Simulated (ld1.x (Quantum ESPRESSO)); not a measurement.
# An ultrasoft potential for Ca, from input to tests

Task: generate the file, and judge it by its errors in other configurations, its logarithmic derivatives, its ghosts and its cutoff.

The numbers are computed with ld1.x (Quantum ESPRESSO) 7.5 (LDA (PW92), scalar-relativistic, spin-unpolarised reference atom).

**1. Starting point**

Typed settings, in words:

```json
{"element": "calcium (Ca, Z = 20)", "type": "ultrasoft", "frozen core": "[Ne]", "valence charge": "10", "reference configuration": "3s2 3p6 3d0 4s2 4p0", "partial waves": "3s (bound): rcut 1.70, rcutus 2.35 bohr; 4s (bound): rcut 1.70, rcutus 2.35 bohr; 3p (bound): rcut 2.15, rcutus 2.50 bohr; 4p (bound, empty): rcut 2.15, rcutus 2.50 bohr; 3d (bound, empty): rcut 1.65, rcutus 2.30 bohr; 3d channel at 1.4 Ry: rcut 1.65, rcutus 2.30 bohr", "local potential": "all-electron potential smoothed inside 2.00 bohr (lloc = -1)", "core correction": "Bessel-smoothed model core inside 2.10 bohr", "augmentation charge": "PSQ, radius 1.70 bohr"}
```

**2. Generation**

Ca.in reads:

```
 &input
   title='Ca', zed=20., rel=1, dft='PW', iswitch=3,
   config='[Ar] 3d0 4s2 4p0',
   nld=3, rlderiv=2.70, eminld=-5.0, emaxld=5.0, deld=0.02
 /
 &inputp
   pseudotype=3, tm=.true., lloc=-1, rcloc=2.00,
   nlcc=.true., new_core_ps=.true., rcore=2.10,
   which_augfun='PSQ', rmatch_augfun=1.70,
   file_pseudopw='Ca.UPF', file_wfcaegen='ae.wfc', file_wfcncgen='nc.wfc', file_beta='beta', file_chi='chi', file_wfcusgen='us.wfc'
 /
6
3S  1  0   2.00   0.00  1.70  2.35  0.0
4S  2  0   2.00   0.00  1.70  2.35  0.0
3P  2  1   6.00   0.00  2.15  2.50  0.0
4P  3  1   0.00   0.00  2.15  2.50  0.0
3D  3  2   0.00   0.00  1.65  2.30  0.0
3D  3  2   0.00   1.40  1.65  2.30  0.0
 &test
   configts(1)='3s2 3p6 3d0 4s2 4p0'
 /
```

Launch:

```sh
$ ld1.x < Ca.in > Ca.out
```

What the program wrote to Ca.out (without the banner and most projector matrices):

```text
     Program LD1 v.7.5
     --------------------------- All-electron run ----------------------------

     Ca
     scalar relativistic calculation

     atomic number is 20.00
     dft =PW   lsd =0 sic =0 latt =0  beta=0.20 tr2=1.0E-14
     Exchange-correlation= PW
                           (   1   4   0   0   0   0   0)
     mesh =1169 r(mesh) =  99.90979 a.u. xmin = -7.00 dx = 0.01250
     1 Ry =  13.60569312 eV, c = 137.03599908

     n l     nl                  e(Ry)          e(Ha)          e(eV)
     1 0     1S 1( 2.00)      -289.4377      -144.7188     -3938.0001
     2 0     2S 1( 2.00)       -30.3635       -15.1817      -413.1162
     2 1     2P 1( 6.00)       -24.5912       -12.2956      -334.5802
     3 0     3S 1( 2.00)        -3.4421        -1.7211       -46.8324
     3 1     3P 1( 6.00)        -2.0569        -1.0284       -27.9855
     3 2     3D 1( 0.00)        -0.1568        -0.0784        -2.1332
     4 0     4S 1( 2.00)        -0.2840        -0.1420        -3.8643
     4 1     4P 1( 0.00)        -0.1058        -0.0529        -1.4390

     final scf error:  7.7E-15 reached in  23 iterations

     Etot =   -1357.382697 Ry,    -678.691348 Ha,  -18468.132423 eV

     Ekin =    1365.738908 Ry,     682.869454 Ha,   18581.824473 eV
     Encl =   -3227.102803 Ry,   -1613.551401 Ha,  -43906.970413 eV
     Eh   =     572.586903 Ry,     286.293451 Ha,    7790.441684 eV
     Exc  =     -68.605705 Ry,     -34.302852 Ha,    -933.428166 eV

     normalization and overlap integrals

     s(1S/1S) =  1.000000  <r> =   0.0770  <r2> =    0.0080  r(max) =   0.0506
     s(2S/2S) =  1.000000  <r> =   0.3655  <r2> =    0.1583  r(max) =   0.3025
     s(2P/2P) =  1.000000  <r> =   0.3284  <r2> =    0.1335  r(max) =   0.2477
     s(3S/3S) =  1.000000  <r> =   1.1584  <r2> =    1.5514  r(max) =   0.9918
     s(3P/3P) =  1.000000  <r> =   1.2738  <r2> =    1.9194  r(max) =   1.0427
     s(3D/3D) =  1.000000  <r> =   2.3254  <r2> =    7.5677  r(max) =   1.2735
     s(4S/4S) =  1.000000  <r> =   3.9733  <r2> =   18.1473  r(max) =   3.3343
     s(4P/4P) =  1.000000  <r> =   5.3445  <r2> =   33.2222  r(max) =   4.3897

     ------------------------ End of All-electron run ------------------------

     --------------------- Generating US pseudopotential ---------------------

      Generating local potential from pseudized AE potential:
      Matching radius rcloc =   2.0000

      Local pseudo, rcloc= 2.022 Estimated cut-off energy=     6.00 Ry

      Computing core charge for nlcc:

       r > 2.13 : true rho core
      Core charge pseudized with two Bessel functions
      Integrated core pseudo-charge :   0.00
      Wfc-us  3S rcutus= 2.350  Estimated cut-off energy=    10.25 Ry
      Wfc-us  4S rcutus= 2.350  Estimated cut-off energy=    21.24 Ry
      Wfc-us  3P rcutus= 2.470  Estimated cut-off energy=    14.13 Ry
      Wfc-us  4P rcutus= 2.470  Estimated cut-off energy=    26.91 Ry
      Wfc-us  3D rcutus= 2.292  Estimated cut-off energy=    21.66 Ry
      Wfc-us  3D rcutus= 2.292  Estimated cut-off energy=    40.20 Ry

     Q pseudized with Bessel functions
     Expected ecutrho=     141.7227 due to l1=  2   l2=  2

     ------------------- End of pseudopotential generation -------------------

     [... the all-electron block is printed once more ...]


     Computing logarithmic derivative in   2.71295
     Computing logarithmic derivative in   2.71295
     Computing the partial wave expansion
     R is outside the sphere for l=    0 j= 0.00
     R is outside the sphere for l=    0 j= 0.00
     R is outside the sphere for l=    1 j= 0.00
     R is outside the sphere for l=    1 j= 0.00
     R is outside the sphere for l=    2 j= 0.00
     R is outside the sphere for l=    2 j= 0.00

     ---------------------- Testing the pseudopotential ----------------------

     Ca
     scalar relativistic calculation

     atomic number is 20.00   valence charge is 10.00
     dft =PW   lsd =0 sic =0 latt =0  beta=0.20 tr2=1.0E-14
     mesh =1169 r(mesh) =  99.90979 xmin = -7.00 dx = 0.01250

     n l     nl             e AE (Ry)        e PS (Ry)    De AE-PS (Ry)
     1 0     3S   1( 2.00)       -3.44212       -3.44210       -0.00002
     2 1     3P   1( 6.00)       -2.05690       -2.05688       -0.00002
     3 2     3D   1( 0.00)       -0.15679       -0.15678       -0.00001
     2 0     4S   1( 2.00)       -0.28402       -0.28402       -0.00000
     3 1     4P   1( 0.00)       -0.10577       -0.10576       -0.00000

     eps = 7.8E-15  iter =  5

     Etot =   -1357.382697 Ry,    -678.691348 Ha,  -18468.132423 eV
     Etotps =   -73.842963 Ry,     -36.921481 Ha,   -1004.684691 eV

     Ekin =      13.328140 Ry,       6.664070 Ha,     181.338580 eV
     Encl =    -139.321749 Ry,     -69.660875 Ha,   -1895.568969 eV
     Ehrt =      57.043677 Ry,      28.521839 Ha,     776.118770 eV
     Ecxc =      -9.646538 Ry,      -4.823269 Ha,    -131.247831 eV
     (Ecc =      -0.000016 Ry,      -0.000008 Ha,      -0.000221 eV)
     Epseu=       4.753507 Ry,       2.376754 Ha,      64.674758 eV

     ---------------------- End of pseudopotential test ----------------------
```

Run time: 1.2 s. Hardware: 1 thread of Neoverse-V1, shared host. This counts the later configuration tests of the new file too.

All-electron and pseudo partial waves u(r) = r·R(r), from the program's wave files:

| r (bohr) | 3s AE | 3s PS | 4s AE | 4s PS |
| --- | --- | --- | --- | --- |
| 0.125 | -0.1523 | 0.1623 | -0.0432 | 0.2055 |
| 0.250 | -0.5362 | 0.3176 | -0.1477 | 0.3931 |
| 0.375 | -0.2785 | 0.4596 | -0.0688 | 0.5470 |
| 0.500 | 0.1809 | 0.5826 | 0.0641 | 0.6552 |
| 0.625 | 0.5861 | 0.6821 | 0.1739 | 0.7109 |
| 0.750 | 0.8571 | 0.7552 | 0.2354 | 0.7128 |
| 0.875 | 0.9959 | 0.8004 | 0.2491 | 0.6653 |
| 1.000 | 1.0318 | 0.8181 | 0.2248 | 0.5769 |
| 1.125 | 0.9986 | 0.8100 | 0.1744 | 0.4594 |
| 1.250 | 0.9242 | 0.7791 | 0.1081 | 0.3257 |
| 1.375 | 0.8292 | 0.7297 | 0.0339 | 0.1883 |
| 1.500 | 0.7275 | 0.6666 | -0.0424 | 0.0575 |
| 1.625 | 0.6276 | 0.5950 | -0.1168 | -0.0595 |
| 1.750 | 0.5344 | 0.5197 | -0.1869 | -0.1590 |
| 1.875 | 0.4504 | 0.4454 | -0.2510 | -0.2404 |
| 2.000 | 0.3766 | 0.3755 | -0.3085 | -0.3059 |
| 2.125 | 0.3128 | 0.3128 | -0.3591 | -0.3589 |
| 2.250 | 0.2585 | 0.2586 | -0.4028 | -0.4028 |
| 2.375 | 0.2127 | 0.2127 | -0.4399 | -0.4399 |
| 2.500 | 0.1743 | 0.1743 | -0.4709 | -0.4709 |
| 2.625 | 0.1425 | 0.1425 | -0.4960 | -0.4960 |
| 2.750 | 0.1162 | 0.1162 | -0.5159 | -0.5159 |
| 2.875 | 0.0945 | 0.0945 | -0.5311 | -0.5311 |
| 3.000 | 0.0767 | 0.0767 | -0.5418 | -0.5418 |
| 3.125 | 0.0622 | 0.0622 | -0.5487 | -0.5487 |
| 3.250 | 0.0503 | 0.0503 | -0.5522 | -0.5522 |

**3. Transferability test**

Ca.test.in reads:

```
 &input
   title='Ca', zed=20., rel=1, dft='PW', iswitch=2,
   config='[Ar] 3d0 4s2 4p0'
 /
 &test
   file_pseudo='Ca.UPF', nconf=10,
   configts(1)='3s2 3p6 3d0 4s2 4p0',
   configts(2)='3s2 3p6 3d0 4s1 4p0',
   configts(3)='3s2 3p6 3d0 4s0 4p0',
   configts(4)='3s2 3p6 3d0 4s1.5 4p0',
   configts(5)='3s2 3p6 3d0 4s0 4p1',
   configts(6)='3s2 3p5 3d0 4s2 4p0',
   configts(7)='3s2 3p6 3d1 4s1 4p0',
   configts(8)='3s2 3p6 3d0 4s0 4p2',
   configts(9)='3s2 3p6 3d0 4s1 4p0', lsdts(9)=1,
   configts(10)='3s2 3p6 3d0 4s1.5 4p0', lsdts(10)=1
 /
```

Launch:

```sh
$ ld1.x < Ca.test.in > Ca.test.out
```

Ca.test.out, the pseudopotential blocks:

```text
     ---------------------- Testing the pseudopotential ----------------------

     Ca
     scalar relativistic calculation

     atomic number is 20.00   valence charge is 10.00
     dft =PW   lsd =0 sic =0 latt =0  beta=0.20 tr2=1.0E-14
     mesh =1169 r(mesh) =  99.90979 xmin = -7.00 dx = 0.01250

     n l     nl             e AE (Ry)        e PS (Ry)    De AE-PS (Ry)
     1 0     3S   1( 2.00)       -3.44212       -3.44210       -0.00002
     2 1     3P   1( 6.00)       -2.05690       -2.05688       -0.00002
     3 2     3D   1( 0.00)       -0.15679       -0.15678       -0.00001
     2 0     4S   1( 2.00)       -0.28402       -0.28402       -0.00000
     3 1     4P   1( 0.00)       -0.10577       -0.10576       -0.00000

     eps = 7.8E-15  iter =  5

     Etot =   -1357.382697 Ry,    -678.691348 Ha,  -18468.132423 eV
     Etotps =   -73.842963 Ry,     -36.921481 Ha,   -1004.684691 eV

     Ekin =      13.328140 Ry,       6.664070 Ha,     181.338580 eV
     Encl =    -139.321749 Ry,     -69.660875 Ha,   -1895.568969 eV
     Ehrt =      57.043677 Ry,      28.521839 Ha,     776.118770 eV
     Ecxc =      -9.646538 Ry,      -4.823269 Ha,    -131.247831 eV
     (Ecc =      -0.000016 Ry,      -0.000008 Ha,      -0.000221 eV)
     Epseu=       4.753507 Ry,       2.376754 Ha,      64.674758 eV

     ---------------------- End of pseudopotential test ----------------------

     ---------------------- Testing the pseudopotential ----------------------

     Ca
     [...]
     n l     nl             e AE (Ry)        e PS (Ry)    De AE-PS (Ry)
     1 0     3S   1( 2.00)       -3.95440       -3.95352       -0.00088
     2 1     3P   1( 6.00)       -2.56664       -2.56579       -0.00085
     3 2     3D   1( 0.00)       -0.63118       -0.63069       -0.00049
     2 0     4S   1( 1.00)       -0.67395       -0.67390       -0.00005
     3 1     4P   1( 0.00)       -0.44559       -0.44688        0.00130

     eps = 3.3E-17  iter =  9

     Etot =   -1356.908055 Ry,    -678.454028 Ha,  -18461.674594 eV
     Etotps =   -73.368318 Ry,     -36.684159 Ha,    -998.226814 eV
     dEtot_ae =       0.474642 Ry
     dEtot_ps =       0.474645 Ry,   Delta E=      -0.000004 Ry

     [...]
     ---------------------- End of pseudopotential test ----------------------

     ---------------------- Testing the pseudopotential ----------------------

     Ca
     [...]
     n l     nl             e AE (Ry)        e PS (Ry)    De AE-PS (Ry)
     1 0     3S   1( 2.00)       -4.56241       -4.55881       -0.00360
     2 1     3P   1( 6.00)       -3.16937       -3.16611       -0.00326
     3 2     3D   1( 0.00)       -1.18492       -1.18278       -0.00214
     2 0     4S   1( 0.00)       -1.05849       -1.05795       -0.00054
     3 1     4P   1( 0.00)       -0.77120       -0.77913        0.00793  !

     eps = 2.9E-16  iter =  8

     Etot =   -1356.030069 Ry,    -678.015035 Ha,  -18449.728988 eV
     Etotps =   -72.490512 Ry,     -36.245256 Ha,    -986.283663 eV
     dEtot_ae =       1.352627 Ry
     dEtot_ps =       1.352451 Ry,   Delta E=       0.000177 Ry

     [...]
     ---------------------- End of pseudopotential test ----------------------

     ---------------------- Testing the pseudopotential ----------------------

     Ca
     [...]
     n l     nl             e AE (Ry)        e PS (Ry)    De AE-PS (Ry)
     1 0     3S   1( 2.00)       -3.68462       -3.68430       -0.00031
     2 1     3P   1( 6.00)       -2.29839       -2.29808       -0.00031
     3 2     3D   1( 0.00)       -0.38161       -0.38144       -0.00017
     2 0     4S   1( 1.50)       -0.47249       -0.47248       -0.00001
     3 1     4P   1( 0.00)       -0.26836       -0.26872        0.00036

     eps = 2.8E-16  iter =  9

     Etot =   -1357.194233 Ry,    -678.597117 Ha,  -18465.568244 eV
     Etotps =   -73.654493 Ry,     -36.827247 Ha,   -1002.120435 eV
     dEtot_ae =       0.188464 Ry
     dEtot_ps =       0.188469 Ry,   Delta E=      -0.000006 Ry

     [...]
     ---------------------- End of pseudopotential test ----------------------
```


Energies count from the reference configuration 3s2 3p6 3d0 4s2 4p0; the error is all-electron less pseudo.

| valence configuration | charge | ΔE all-electron (eV) | error AE − PS (meV) |
| --- | --- | --- | --- |
| 3s2 3p6 3d0 4s1 4p0 | +1 | 6.458 | -0.1 |
| 3s2 3p6 3d0 4s0 4p0 | +2 | 18.403 | +2.4 |
| 3s2 3p6 3d0 4s1.5 4p0 | +0.5 | 2.564 | -0.1 |

**4. Does it scatter like the atom?**

Taken from the files of the generation run. The phase is arctan(r·u′/u) with u = r·R, unwrapped, with energies in Ry. A pole is an energy at which the radial function vanishes at the test radius. The pseudo phase is shifted by a multiple of π to meet the all-electron one at the reference energy. Levels narrower than the energy grid can be missing from the poles. Left out: s, p, where the overlap operator is not positive , so their phases aren't trusted. The last column is the largest difference on the grid between −1 and +1 Ry.

| channel | radius (bohr) | reference (Ry) | poles AE | poles PS | window around the reference with phases within 0.05 rad (Ry) | largest difference near zero (rad) |
| --- | --- | --- | --- | --- | --- | --- |
| d | 2.71 | -0.16 | 0.28, 4.68 | 0.28, 4.61 | the whole range | 0.000 |

Phases (rad) along the scan:

| E (Ry) | d AE | d PS |
| --- | --- | --- |
| -5.00 | 1.405 | 1.405 |
| -4.48 | 1.396 | 1.396 |
| -3.96 | 1.385 | 1.384 |
| -3.44 | 1.371 | 1.370 |
| -2.92 | 1.353 | 1.353 |
| -2.40 | 1.329 | 1.329 |
| -1.88 | 1.294 | 1.294 |
| -1.36 | 1.236 | 1.235 |
| -0.84 | 1.103 | 1.102 |
| -0.32 | 0.282 | 0.281 |
| 0.20 | -1.513 | -1.513 |
| 0.72 | -1.768 | -1.768 |
| 1.24 | -1.966 | -1.966 |
| 1.76 | -2.403 | -2.403 |
| 2.28 | -3.652 | -3.659 |
| 2.80 | -4.318 | -4.324 |
| 3.32 | -4.523 | -4.528 |
| 3.84 | -4.620 | -4.625 |
| 4.36 | -4.682 | -4.688 |
| 4.88 | -4.729 | -4.737 |

**5. Cutoff and ghost test in a Bessel basis**

This step uses the generator's waves and projectors in a separate script. Basis: spherical Bessel functions vanishing at 20 bohr, q² up to the cutoff; potential fixed at the reference.

No cutoffs are read. The overlap operator is not positive in s, p (lowest eigenvalue -0.086), so the test is not defined there. The ghost test is not conclusive.

**6. What came out**

```
                                                quantity                                                 value
                                                 cutoffs                                        not determined
                                            bound ghosts                                        not determined
                            largest test error (AE − PS)  +2.4 meV, for 3s2 3p6 3d0 4s0 4p0 (6 tests unsolved)
largest phase difference near zero energy, channels read                                             0.000 rad
         lowest eigenvalue of the overlap (Bessel basis)                                            -0.086 (s)
               density cutoff estimated by the generator                                                142 Ry
```

The overlap operator is not positive definite in s, p, so a plane-wave run would break down once the basis is large enough. The worst unpolarised test, 3s2 3p6 3d0 4s0 4p0, is off by 2.4 meV on 18.4 eV; by total energies transferability rates as very good where solved. The test run broke off, so later configurations gave nothing; the verdict rests on few tests. No cutoffs are read. Ghosts could not be judged. Near zero energy the phases of the channels with partial waves that could be evaluated agree within 0.001 rad. These are tests on the free atom; a crystal test is still owed.
